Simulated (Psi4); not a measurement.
**InH2 (SMILES [InH2]): UTeter93/LANL2DZ (core potential, Cartesian functions)**

Aim: the vertical electron affinity of InH2 at UTeter93/LANL2DZ (core potential, Cartesian functions), from 2 runs. The job is set up through a Python script.

The results are computed with Psi4 1.11.

1 further run of the same task is left out (set aside as unsound or not needed).

## 1. The molecule

InH2 has 3 atoms, charge 0, and is taken as a doublet. SMILES: `[InH2]`. Geometry: relaxed at PBE0-D4/def2-TZVP.

Bond lengths: In1–H2 1.758 Å, In1–H3 1.758 Å. Angles: H2–In1–H3 120.6°.

## 2. A single-point energy at UTeter93/LANL2DZ (core potential, Cartesian functions)

File job.py:

```python
import psi4

psi4.set_memory(1600000000)
psi4.set_num_threads(1)
psi4.set_output_file('run.log', False)

molecule = psi4.geometry("""
0 2
In
H 1 1.758154
H 1 1.758274 2 120.56852
units angstrom
symmetry c1
""")

psi4.set_options({
    'basis': 'LANL2DZ',
    'reference': 'uks',
    'scf_type': 'direct',
})

e_tot, wfn = psi4.energy('teter93', return_wfn=True)
print(f'teter93 energy: {e_tot:.10f} Eh')
```

The run is started by

```sh
$ python job.py
```

run.log:

```text
[...]
    !!!  WARNING: ECP capability is in beta. Please check occupations closely.  !!!
[...]
  Running in c1 symmetry.
[...]
  Nuclear repulsion =    1.979119142281221
[...]
  Multiplicity = 2
[...]
  Nalpha       = 3
  Nbeta        = 2
[...]
    Number of basis functions: 12
[...]
   @DF-UKS iter   1:    -2.93672400645112   -2.34891e-01   1.18295e-02 DIIS/ADIIS
[...]
   @UKS iter   9:    -2.95967990988538   -2.53900e-10   3.79287e-07 DIIS
[...]
   @S^2 Observed:                7.504088141E-01
[...]
    Orbital Energies [Eh]
    ---------------------
    Alpha Occupied:
       1A     -0.368010     2A     -0.265655     3A     -0.162069
    Alpha Virtual:
       4A     -0.105425     5A      0.021877     6A      0.045051
       7A      0.149664     8A      0.153166     9A      0.158696
      10A      0.935735    11A      0.970391    12A     11.222070
    Beta Occupied:
       1A     -0.351736     2A     -0.251891
[...]
  @UKS Final Energy:    -2.95967990988538
   => Energetics <=
    Nuclear Repulsion Energy =              1.9791191422812209
    One-Electron Energy =                  -7.6087656204104999
    Two-Electron Energy =                   3.9201513181190899
    DFT Exchange-Correlation Energy =      -1.2501847498751935
    Empirical Dispersion Energy =           0.0000000000000000
    VV10 Nonlocal Energy =                  0.0000000000000000
    Total Energy =                         -2.9596799098853830
[...]
 Multipole Moments:
 ------------------------------------------------------------------------------------
     Multipole            Electronic (a.u.)      Nuclear  (a.u.)        Total (a.u.)
 ------------------------------------------------------------------------------------
 L = 1.  Multiply by 2.5417464519 to convert [e a0] to [Debye]
 Dipole X            :          2.8692305           -2.7375775            0.1316530
 Dipole Y            :          1.6373099           -1.5622665            0.0750434
 Dipole Z            :          0.0000004            0.0000000            0.0000004
 Magnitude           :                                                    0.1515388
[...]
```

On the terminal:

```text
teter93 energy: -2.9596799099 Eh
```

Wall time 2 s (1 thread of Intel Xeon 6975P-C (Granite Rapids), shared host); peak memory 0.2 GiB.

## 3. The singlet anion at the same level

File run.py:

```python
import psi4

psi4.set_memory(1600000000)
psi4.set_num_threads(1)
psi4.core.set_output_file('run.log', False)

m = psi4.geometry("""
-1 1
In
H 1 1.758154
H 1 1.758274 2 120.56852
symmetry c1
""")

psi4.set_options({
    'basis': 'LANL2DZ',
    'reference': 'uks',
    'scf_type': 'direct',
})

e = psi4.energy('teter93')
print(f'teter93 energy: {e:.10f} Eh')
```

The run is started by

```sh
$ python run.py
```

run.log:

```text
[...]
    !!!  WARNING: ECP capability is in beta. Please check occupations closely.  !!!
[...]
  Running in c1 symmetry.
[...]
  Nuclear repulsion =    1.979119142281221
[...]
  Multiplicity = 1
[...]
  Nalpha       = 3
  Nbeta        = 3
[...]
    Number of basis functions: 12
[...]
   @DF-UKS iter   1:    -2.93456067683528   -2.32728e-01   1.49247e-02 DIIS/ADIIS
[...]
   @UKS iter   9:    -2.98169733032459   -1.80193e-10   8.45070e-07 DIIS
[...]
   @S^2 Observed:                5.329070518E-15
[...]
    Orbital Energies [Eh]
    ---------------------
    Alpha Occupied:
       1A     -0.143387     2A     -0.050321     3A      0.078031
    Alpha Virtual:
       4A      0.095640     5A      0.211897     6A      0.220841
       7A      0.337681     8A      0.352350     9A      0.376023
      10A      1.142064    11A      1.178583    12A     11.463109
    Beta Occupied:
       1A     -0.143387     2A     -0.050321     3A      0.078031
[...]
  @UKS Final Energy:    -2.98169733032459
   => Energetics <=
    Nuclear Repulsion Energy =              1.9791191422812209
    One-Electron Energy =                  -8.6860826017236512
    Two-Electron Energy =                   5.1663577763318997
    DFT Exchange-Correlation Energy =      -1.4410916472140545
    Empirical Dispersion Energy =           0.0000000000000000
    VV10 Nonlocal Energy =                  0.0000000000000000
    Total Energy =                         -2.9816973303245855
[...]
 Multipole Moments:
 ------------------------------------------------------------------------------------
     Multipole            Electronic (a.u.)      Nuclear  (a.u.)        Total (a.u.)
 ------------------------------------------------------------------------------------
 L = 1.  Multiply by 2.5417464519 to convert [e a0] to [Debye]
 Dipole X            :          2.1766290           -2.7375775           -0.5609485
 Dipole Y            :          1.2418991           -1.5622665           -0.3203674
 Dipole Z            :          0.0000084            0.0000000            0.0000084
 Magnitude           :                                                    0.6459865
[...]
```

On the terminal:

```text
teter93 energy: -2.9816973303 Eh
```

It took 1.9 s on 1 thread of Intel Xeon 6975P-C (Granite Rapids), shared host; peak memory 0.2 GiB.

## 4. Summary of results

Level: UTeter93/LANL2DZ (core potential, Cartesian functions).

| quantity | value |
| --- | --- |
| doublet InH2: total energy | -2.95968 Eh |
| doublet InH2: dipole moment | 0.39 D |
| doublet InH2: HOMO energy (highest over α and β) | -4.41 eV |
| doublet InH2: LUMO energy (lowest over α and β) | -3.33 eV |
| doublet InH2: ⟨S²⟩ | 0.750 |
| singlet anion: total energy | -2.98170 Eh |
| singlet anion: HOMO energy | 2.12 eV |
| singlet anion: LUMO energy | 2.60 eV |
| singlet anion: HOMO–LUMO gap (to an unbound level, set by the basis) | 0.48 eV |
| vertical electron affinity (to the singlet anion) | 0.599 eV |

What this shows: At fixed nuclei the extra electron is bound by 0.60 eV (13.8 kcal/mol). The basis has no diffuse functions, so the error can be as large as this value. The HOMO (singlet anion) lies at positive energy, 2.12 eV, as semi-local functionals often give for anions; only total energies tell whether the electron is bound.
